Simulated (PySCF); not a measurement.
# C2BrF5: NMR shieldings, spin-spin couplings, relativistic core levels

Wanted: NMR shieldings, spin-spin couplings, relativistic core levels for C2BrF5 (`FC(F)(F)C(F)(F)Br`).

Computed with PySCF 2.14.0 and routines of our own; the level stands in each step. Atoms count from 0.

### Step 1. The system as given

8 atoms, charge 0, multiplicity 1; geometry from: GFN2-xTB.

### Step 2. Geometry optimisation at PBE0-D3(BJ)/def2-SVP

What the job is given:

```
{"job": {"xc": "PBE0", "basis": "def2-SVP", "d3": "d3bj", "grid": 1, "maxiter": 30, "shake": 0.01, "kind": "geom"}, "charge": 0, "multiplicity": 1}
F     -1.588860    -0.335890    -0.797550
C     -0.775050    -0.046240     0.190100
F     -1.141240     1.118650     0.721390
F     -0.871720    -0.983820     1.113110
C      0.688250     0.007740    -0.325260
F      0.810810     0.959420    -1.253230
F      1.040610    -1.154620    -0.860460
Br     1.892340     0.415610     1.159430
```

Command:

```
$ OMP_NUM_THREADS=2 python heavy_run.py task.json out
```

One launch serves the whole session: the jobs run in the order shown.

What it wrote:

```text
step   0  E = -3147.98212386  max force = 0.010706
step   1  E = -3147.98208887  max force = 0.012048
step   2  E = -3147.98283289  max force = 0.005145
step   3  E = -3147.98308235  max force = 0.002800
step   4  E = -3147.98316315  max force = 0.000653
step   5  E = -3147.98322442  max force = 0.002177
step   6  E = -3147.98325197  max force = 0.001561
step   7  E = -3147.98325969  max force = 0.000607
step   8  E = -3147.98326054  max force = 0.000225
optimisation converged
```

It took 51 s on 2 threads of Arm Neoverse V1, shared host; peak memory 0.55 GiB.

Relaxation path:

| step | energy from step 0 (eV) | largest force component (eV/Å) |
| --- | --- | --- |
| 0 | 0.0000 | 0.5505 |
| 1 | 0.0010 | 0.6195 |
| 2 | -0.0193 | 0.2646 |
| 3 | -0.0261 | 0.1440 |
| 4 | -0.0283 | 0.0336 |
| 5 | -0.0299 | 0.1119 |
| 6 | -0.0307 | 0.0803 |
| 7 | -0.0309 | 0.0312 |
| 8 | -0.0309 | 0.0116 |

Distances of close pairs at the start and the end, largest changes first:

| bond | before (Å) | after (Å) | change (Å) |
| --- | --- | --- | --- |
| C4–Br7 | 1.955 | 1.930 | -0.024 |
| F0–C1 | 1.312 | 1.326 | +0.014 |
| C1–F2 | 1.332 | 1.322 | -0.010 |
| C4–F5 | 1.335 | 1.327 | -0.008 |
| C1–C4 | 1.552 | 1.547 | -0.006 |
| C1–F3 | 1.319 | 1.322 | +0.002 |
| C4–F6 | 1.327 | 1.327 | -0.000 |

The final coordinates are the input of the step that follows.

| at the end point | value |
| --- | --- |
| point group (found at 0.08 Å tolerance) | Cs |
| rotational constants (GHz, main isotopes) | 2.237, 1.053, 0.956 |
| dipole moment (D) | 0.44 |

### Step 3. NMR shieldings: PBE0/pcJ-2 Br:dyall-v3z (triple-zeta basis), spin–orbit

What the job is given:

```
{"job": {"kind": "hnmr", "xc": "PBE0", "basis": {"default": "pcJ-2", "Br": "dyall-v3z"}, "rel": "so"}, "charge": 0, "multiplicity": 1}
F     -1.630023     0.000403    -0.744650
C     -0.694729     0.363990     0.121711
F     -0.507921     1.668934     0.027673
F     -1.100877     0.063476     1.343034
C      0.610293    -0.395261    -0.214017
F      0.965191    -0.091715    -1.455923
F      0.370595    -1.698235    -0.139716
Br     2.030987     0.077518     1.004069
```

Method: PBE0/pcJ-2 Br:dyall-v3z GIAO NMR shielding, X2C with spin-orbit coupling, screened-nuclear two-electron part, Gaussian nuclei, gas phase.

What it wrote:

```text
spin-free SCF
coarse grid: 44192 points
cycle   1  E = -3181.4289239694  dE =  1.470e+00  |g| = 1.218e+00  |ddm| = 2.149e+00
cycle   2  E = -3181.0022272197  dE =  4.267e-01  |g| = 2.086e+00  |ddm| = 1.223e+00
cycle   3  E = -3181.6655134984  dE = -6.633e-01  |g| = 8.556e-02  |ddm| = 7.836e-01
cycle   4  E = -3181.6658792195  dE = -3.657e-04  |g| = 6.676e-02  |ddm| = 7.280e-02
cycle   5  E = -3181.6666127309  dE = -7.335e-04  |g| = 1.149e-02  |ddm| = 3.714e-02
cycle   6  E = -3181.6666349167  dE = -2.219e-05  |g| = 1.499e-03  |ddm| = 6.704e-03
cycle   7  E = -3181.6666352974  dE = -3.807e-07  |g| = 4.480e-04  |ddm| = 1.237e-03
final grid: 93512 points
cycle   8  E = -3181.6665327629  dE = -7.179e-07  |g| = 4.434e-03  |ddm| = 1.247e-03
cycle   9  E = -3181.6665327274  dE =  3.552e-08  |g| = 7.444e-04  |ddm| = 6.001e-04
cycle  10  E = -3181.6665326627  dE =  6.470e-08  |g| = 1.005e-03  |ddm| = 7.528e-04
cycle  11  E = -3181.6665328069  dE = -1.441e-07  |g| = 7.182e-05  |ddm| = 4.254e-04
cycle  12  E = -3181.6665328077  dE = -8.249e-10  |g| = 7.528e-06  |ddm| = 3.457e-05
converged SCF energy = -3181.6665328077
two-component SCF
cycle   1  E = -3181.5987741842  dE = -3.182e+03  |FDS-SDF| = 2.628e+01
cycle   2  E = -3181.7459896341  dE = -1.472e-01  |FDS-SDF| = 9.689e-02
cycle   3  E = -3181.7461342928  dE = -1.447e-04  |FDS-SDF| = 4.374e-03
cycle   4  E = -3181.7461468921  dE = -1.260e-05  |FDS-SDF| = 2.073e-03
cycle   5  E = -3181.7461487043  dE = -1.812e-06  |FDS-SDF| = 1.136e-03
cycle   6  E = -3181.7461494678  dE = -7.636e-07  |FDS-SDF| = 1.910e-04
cycle   7  E = -3181.7461494909  dE = -2.307e-08  |FDS-SDF| = 1.210e-04
cycle   8  E = -3181.7461494943  dE = -3.429e-09  |FDS-SDF| = 1.607e-05
converged, E = -3181.7461494943

Field gradients (au) and densities at the nuclei (bohr^-3)
atom        Vxx        Vyy        Vzz        centre      nuclear mean
  0 F     -1.3986    -1.4130     2.8116        452.772        452.750
  1 C      0.1682     0.1739    -0.3421        126.505        126.501
  2 F     -1.3938    -1.4158     2.8096        452.767        452.745
  3 F     -1.3937    -1.4155     2.8092        452.767        452.745
  4 C      0.0690     0.2423    -0.3114        126.578        126.573
  5 F     -1.4092    -1.4699     2.8791        452.803        452.781
  6 F     -1.4102    -1.4699     2.8801        452.803        452.782
  7 Br    -4.2469    -4.3548     8.6017      44134.619      43495.092
without picture change
  7 Br                           8.9114                     78479.983

Core orbital energies (eV)
atom   shell        mean    spread
  7 Br 1s       -13365.755   0.000
  7 Br 2s        -1755.039   0.000
  7 Br 3s         -248.033   0.000
  7 Br 4s          -23.239   0.000
  7 Br 2p1/2     -1578.699   0.000
  7 Br 2p3/2     -1531.287   0.071
  7 Br 3p1/2      -186.328   0.000
  7 Br 3p3/2      -179.377   0.220
  7 Br 3d3/2       -72.402   0.249
  7 Br 3d5/2       -71.309   0.335

Shielding tensors (ppm)
atom      isotropic    diamagn.    paramagn.     s11        s22        s33       span
  0 F       281.33      465.74     -184.40     207.07     282.73     354.19     147.12
  1 C        59.55      239.54     -180.00      47.46      63.97      67.21      19.76
  2 F       272.56      465.85     -193.29     202.98     268.96     345.75     142.76
  3 F       272.55      465.88     -193.34     202.89     269.06     345.69     142.81
  4 C        64.38      239.34     -174.95      51.00      68.80      73.35      22.34
  5 F       255.19      465.77     -210.59     168.88     285.06     311.62     142.74
  6 F       255.15      465.80     -210.65     168.86     284.92     311.67     142.81
  7 Br     2139.36     2982.91     -843.54    1447.99    1768.71    3201.39    1753.40
```

Run time: 11 min. Hardware: 2 threads of Arm Neoverse V1, shared host; peak memory 3.1 GiB.

Key values:

| quantity | value |
| --- | --- |
| energy from spin-orbit coupling | -0.0796 Eh |

Orbitals, density, ELF and potential are computed afterwards from the orbital file.

Frontier orbitals at PBE0/dyall-v3z+pcJ-2, with the share of their density that lies nearest to each atom:

| orbital | energy (eV) | lies on |
| --- | --- | --- |
| HOMO | -9.10 | Br7 91 % |
| LUMO | -1.10 | Br7 55 %; C4 33 % |

ELF in a plane through or near 4 of the atoms.

Ten even steps from '0' (0.00) to '9' (0.96):
```
0000000000000000000000000000
0000000000000000000000000000
0000001234441000000000000000
0000123678874100000000000000
0001245788986100000000000000
0013676233786100000000000000
0026884656374000000000000000
0037896573362001110000000000
0026898546885553232000000000
0014666568846993913100000000
0002332235342995245431000000
0000000002312664787885200000
0000000000122101762586310000
0000000000000001898874100000
0000000000000000566531000000
0000000000000000111100000000
0000000000000000000000000000
0000000000000000000000000000
0000000000000000000000000000
0000000000000000000000000000
```
The map spans 8.8 Å across and 7.9 Å up, centred on the molecule. Atoms in the plane (x, y in Å): F0 (1.5, -1.0), C1 (0.8, 0.1), C4 (-0.7, -0.2), Br7 (-1.8, 1.4).

log10 of the density (e/Å³) in the same plane.

Ten even steps from ' ' (-4.0) to '@' (2.4):
```
            ..............                              
      ......::::::::::::......                          
    ..::::::------------::::......                      
  ....::--====++++++====----::::::::......              
....::--====++++++++++++==----::::::::::::..            
..::::====++****##****++====------------::::..          
..::--==++++**@@@@%%****++==============--::::..        
..::--==++++**%%%%##****++====++++++++====--::..        
..::--====++++**********++++++******++++==--::..        
....::--====++++++************##%%****++==--::::..      
  ..::------====++++**####******##****++++==--::..      
    ..::::----====++********++****######**==--::::      
      ....::::--==++++++++++++++**##%%##**++==--::      
        ....::--======++========****##****==--::..      
          ..::::----====--------==++++++==--::::..      
            ..::::::----::::::::----------::....        
              ....::::::::....::::::::::::....          
                    ....        ..........              
                                                        
                                                        
```
The map spans 8.8 Å across and 7.9 Å up, centred on the molecule. Atoms in the plane (x, y in Å): F0 (1.5, -1.0), C1 (0.8, 0.1), C4 (-0.7, -0.2), Br7 (-1.8, 1.4).

On the surface of density 0.002 e/bohr³ the electrostatic potential runs from -0.08 V near F0 to 1.27 V near Br7.

### Step 4. Spin-spin couplings: PBE0/pcJ-2 Br:dyall-v3z (triple-zeta basis), spin–orbit

Settings changed since step 3:

```diff
@@ -1,2 +1,2 @@
-{"job": {"kind": "hnmr", "xc": "PBE0", "basis": {"default": "pcJ-2", "Br": "dyall-v3z"}, "rel": "so"}, "charge": 0, "multiplicity": 1}
+{"job": {"kind": "hj", "xc": "PBE0", "basis": {"default": "pcJ-2", "Br": "dyall-v3z"}, "rel": "so", "atoms": [7]}, "charge": 0, "multiplicity": 1}
 F     -1.630023     0.000403    -0.744650
```

Method: PBE0/pcJ-2 Br:dyall-v3z indirect spin-spin coupling, X2C with spin-orbit coupling, screened-nuclear two-electron part, Gaussian nuclei, gas phase.

What it wrote:

```text
spin-free SCF
coarse grid: 44192 points
cycle   1  E = -3181.4289239694  dE =  1.470e+00  |g| = 1.218e+00  |ddm| = 2.149e+00
cycle   2  E = -3181.0022272197  dE =  4.267e-01  |g| = 2.086e+00  |ddm| = 1.223e+00
cycle   3  E = -3181.6655134984  dE = -6.633e-01  |g| = 8.556e-02  |ddm| = 7.836e-01
cycle   4  E = -3181.6658792195  dE = -3.657e-04  |g| = 6.676e-02  |ddm| = 7.280e-02
cycle   5  E = -3181.6666127309  dE = -7.335e-04  |g| = 1.149e-02  |ddm| = 3.714e-02
cycle   6  E = -3181.6666349167  dE = -2.219e-05  |g| = 1.499e-03  |ddm| = 6.704e-03
cycle   7  E = -3181.6666352974  dE = -3.807e-07  |g| = 4.480e-04  |ddm| = 1.237e-03
final grid: 93512 points
cycle   8  E = -3181.6665327629  dE = -7.179e-07  |g| = 4.434e-03  |ddm| = 1.247e-03
cycle   9  E = -3181.6665327274  dE =  3.552e-08  |g| = 7.444e-04  |ddm| = 6.001e-04
cycle  10  E = -3181.6665326627  dE =  6.470e-08  |g| = 1.005e-03  |ddm| = 7.528e-04
cycle  11  E = -3181.6665328069  dE = -1.441e-07  |g| = 7.182e-05  |ddm| = 4.254e-04
cycle  12  E = -3181.6665328077  dE = -8.249e-10  |g| = 7.528e-06  |ddm| = 3.457e-05
converged SCF energy = -3181.6665328077
two-component SCF
cycle   1  E = -3181.5987741842  dE = -3.182e+03  |FDS-SDF| = 2.628e+01
cycle   2  E = -3181.7459896341  dE = -1.472e-01  |FDS-SDF| = 9.689e-02
cycle   3  E = -3181.7461342928  dE = -1.447e-04  |FDS-SDF| = 4.374e-03
cycle   4  E = -3181.7461468921  dE = -1.260e-05  |FDS-SDF| = 2.073e-03
cycle   5  E = -3181.7461487043  dE = -1.812e-06  |FDS-SDF| = 1.136e-03
cycle   6  E = -3181.7461494678  dE = -7.636e-07  |FDS-SDF| = 1.910e-04
cycle   7  E = -3181.7461494909  dE = -2.307e-08  |FDS-SDF| = 1.210e-04
cycle   8  E = -3181.7461494943  dE = -3.429e-09  |FDS-SDF| = 1.607e-05
converged, E = -3181.7461494943

Indirect spin-spin couplings
  i        j     bonds      J/Hz   K/1e19 T2/J   anisotropy/Hz
  7  79Br   0  19F    3       32.21       11.33        37.6
  7  79Br   1  13C    2       11.98       15.78        41.9
  7  79Br   2  19F    3       -4.02       -1.42        47.0
  7  79Br   3  19F    3       -4.02       -1.42        47.0
  7  79Br   4  13C    1     -232.45     -306.06       220.8
  7  79Br   5  19F    2       -7.64       -2.69      -368.8
  7  79Br   6  19F    2       -7.80       -2.74      -368.8
```

Wall time 8.7 min (2 threads of Arm Neoverse V1, shared host); peak memory 2.5 GiB.

From this job:

| quantity | value |
| --- | --- |
| energy from spin-orbit coupling | -0.0796 Eh |

### Step 5. Relativistic core levels: PBE0/pcJ-2 Br:dyall-v3z (triple-zeta basis), spin–orbit

Settings changed since step 4:

```diff
@@ -1,2 +1,2 @@
-{"job": {"kind": "hj", "xc": "PBE0", "basis": {"default": "pcJ-2", "Br": "dyall-v3z"}, "rel": "so", "atoms": [7]}, "charge": 0, "multiplicity": 1}
+{"job": {"kind": "hxps", "xc": "PBE0", "basis": {"default": "pcJ-2", "Br": "dyall-v3z"}, "rel": "so", "holes": [[7, "3d"]]}, "charge": 0, "multiplicity": 1}
 F     -1.630023     0.000403    -0.744650
```

Level: PBE0/pcJ-2 Br:dyall-v3z core ionisation, delta-SCF with one localised hole, X2C with spin-orbit coupling, screened-nuclear two-electron part, Gaussian nuclei, gas phase.

What it wrote:

```text
spin-free SCF
coarse grid: 44192 points
cycle   1  E = -3181.4289239694  dE =  1.470e+00  |g| = 1.218e+00  |ddm| = 2.149e+00
cycle   2  E = -3181.0022272197  dE =  4.267e-01  |g| = 2.086e+00  |ddm| = 1.223e+00
cycle   3  E = -3181.6655134984  dE = -6.633e-01  |g| = 8.556e-02  |ddm| = 7.836e-01
cycle   4  E = -3181.6658792195  dE = -3.657e-04  |g| = 6.676e-02  |ddm| = 7.280e-02
cycle   5  E = -3181.6666127309  dE = -7.335e-04  |g| = 1.149e-02  |ddm| = 3.714e-02
cycle   6  E = -3181.6666349167  dE = -2.219e-05  |g| = 1.499e-03  |ddm| = 6.704e-03
cycle   7  E = -3181.6666352974  dE = -3.807e-07  |g| = 4.480e-04  |ddm| = 1.237e-03
final grid: 93512 points
cycle   8  E = -3181.6665327629  dE = -7.179e-07  |g| = 4.434e-03  |ddm| = 1.247e-03
cycle   9  E = -3181.6665327274  dE =  3.552e-08  |g| = 7.444e-04  |ddm| = 6.001e-04
cycle  10  E = -3181.6665326627  dE =  6.470e-08  |g| = 1.005e-03  |ddm| = 7.528e-04
cycle  11  E = -3181.6665328069  dE = -1.441e-07  |g| = 7.182e-05  |ddm| = 4.254e-04
cycle  12  E = -3181.6665328077  dE = -8.249e-10  |g| = 7.528e-06  |ddm| = 3.457e-05
converged SCF energy = -3181.6665328077
two-component SCF
cycle   1  E = -3181.5987741842  dE = -3.182e+03  |FDS-SDF| = 2.628e+01
cycle   2  E = -3181.7459896341  dE = -1.472e-01  |FDS-SDF| = 9.689e-02
cycle   3  E = -3181.7461342928  dE = -1.447e-04  |FDS-SDF| = 4.374e-03
cycle   4  E = -3181.7461468921  dE = -1.260e-05  |FDS-SDF| = 2.073e-03
cycle   5  E = -3181.7461487043  dE = -1.812e-06  |FDS-SDF| = 1.136e-03
cycle   6  E = -3181.7461494678  dE = -7.636e-07  |FDS-SDF| = 1.910e-04
cycle   7  E = -3181.7461494909  dE = -2.307e-08  |FDS-SDF| = 1.210e-04
cycle   8  E = -3181.7461494943  dE = -3.429e-09  |FDS-SDF| = 1.607e-05
converged, E = -3181.7461494943

Field gradients (au) and densities at the nuclei (bohr^-3)
atom        Vxx        Vyy        Vzz        centre      nuclear mean
  0 F     -1.3986    -1.4130     2.8116        452.772        452.750
  1 C      0.1682     0.1739    -0.3421        126.505        126.501
  2 F     -1.3938    -1.4158     2.8096        452.767        452.745
  3 F     -1.3937    -1.4155     2.8092        452.767        452.745
  4 C      0.0690     0.2423    -0.3114        126.578        126.573
  5 F     -1.4092    -1.4699     2.8791        452.803        452.781
  6 F     -1.4102    -1.4699     2.8801        452.803        452.782
  7 Br    -4.2469    -4.3548     8.6017      44134.619      43495.092
without picture change
  7 Br                           8.9114                     78479.983

Core orbital energies (eV)
atom   shell        mean    spread
  7 Br 1s       -13365.755   0.000
  7 Br 2s        -1755.039   0.000
  7 Br 3s         -248.033   0.000
  7 Br 4s          -23.239   0.000
  7 Br 2p1/2     -1578.699   0.000
  7 Br 2p3/2     -1531.287   0.071
  7 Br 3p1/2      -186.328   0.000
  7 Br 3p3/2      -179.377   0.220
  7 Br 3d3/2       -72.402   0.249
  7 Br 3d5/2       -71.309   0.335

hole in 3d5/2 of atom 7
cycle   1  E = -3178.5552820566  dE = -3.179e+03  |FDS-SDF| = 2.206e+00
cycle   2  E = -3178.6670331970  dE = -1.118e-01  |FDS-SDF| = 2.211e+00
cycle   3  E = -3178.9161860248  dE = -2.492e-01  |FDS-SDF| = 1.644e-01
cycle   4  E = -3178.9180446860  dE = -1.859e-03  |FDS-SDF| = 9.748e-02
cycle   5  E = -3178.9192614550  dE = -1.217e-03  |FDS-SDF| = 1.568e-02
cycle   6  E = -3178.9192980306  dE = -3.658e-05  |FDS-SDF| = 4.550e-03
cycle   7  E = -3178.9193021606  dE = -4.130e-06  |FDS-SDF| = 1.221e-03
cycle   8  E = -3178.9193024959  dE = -3.352e-07  |FDS-SDF| = 4.566e-04
cycle   9  E = -3178.9193025468  dE = -5.092e-08  |FDS-SDF| = 1.492e-04
converged, E = -3178.9193025468

Core binding energies (eV)
atom   line    delta-SCF   -orbital   splitting
  7 Br 3d5/2       76.97      71.31     1.093
```

Wall time 6.1 min (2 threads of Arm Neoverse V1, shared host); peak memory 2.8 GiB.

In short:

| quantity | value |
| --- | --- |
| energy from spin-orbit coupling | -0.0796 Eh |

### Step 6. What came out

```
                                                                                         quantity                                                                               value
                                                                                      point group                                                                                  Cs
                                                             rotational constants (main isotopes)                                                                2.24, 1.05, 0.96 GHz
energy from spin-orbit coupling (step 3, PBE0/pcJ-2 Br:dyall-v3z (triple-zeta basis), spin–orbit)                                                                          -0.0796 Eh
                     shieldings (step 3, PBE0/pcJ-2 Br:dyall-v3z (triple-zeta basis), spin–orbit)  F0 281.3, C1 59.5, F2 272.6, F3 272.5, C4 64.4, F5 255.2, F6 255.2, Br7 2139.4 ppm
                                                            surface potential, least and greatest                                                                  -0.08 V and 1.27 V
energy from spin-orbit coupling (step 4, PBE0/pcJ-2 Br:dyall-v3z (triple-zeta basis), spin–orbit)                                                                          -0.0796 Eh
       largest reduced coupling (step 4, PBE0/pcJ-2 Br:dyall-v3z (triple-zeta basis), spin–orbit)                                           Br7–C4: J = -232.5 Hz, K = -306·10¹⁹ T²/J
       Br7 3d5/2 binding energy (step 5, PBE0/pcJ-2 Br:dyall-v3z (triple-zeta basis), spin–orbit)                                                              77.0 eV, 3d3/2 78.1 eV
energy from spin-orbit coupling (step 5, PBE0/pcJ-2 Br:dyall-v3z (triple-zeta basis), spin–orbit)                                                                          -0.0796 Eh
```

What this shows: The optimisation took 8 steps and gained 0.031 eV; among the bonded pairs, C4–Br7 changed most, from 1.955 to 1.930 Å. In step 3, Br7 has the widest tensor, 1753 ppm. At PBE0/dyall-v3z+pcJ-2, counted by nearest atom on the grid, the HOMO lies on Br7 91 %, the LUMO on Br7 55 %; C4 33 %.
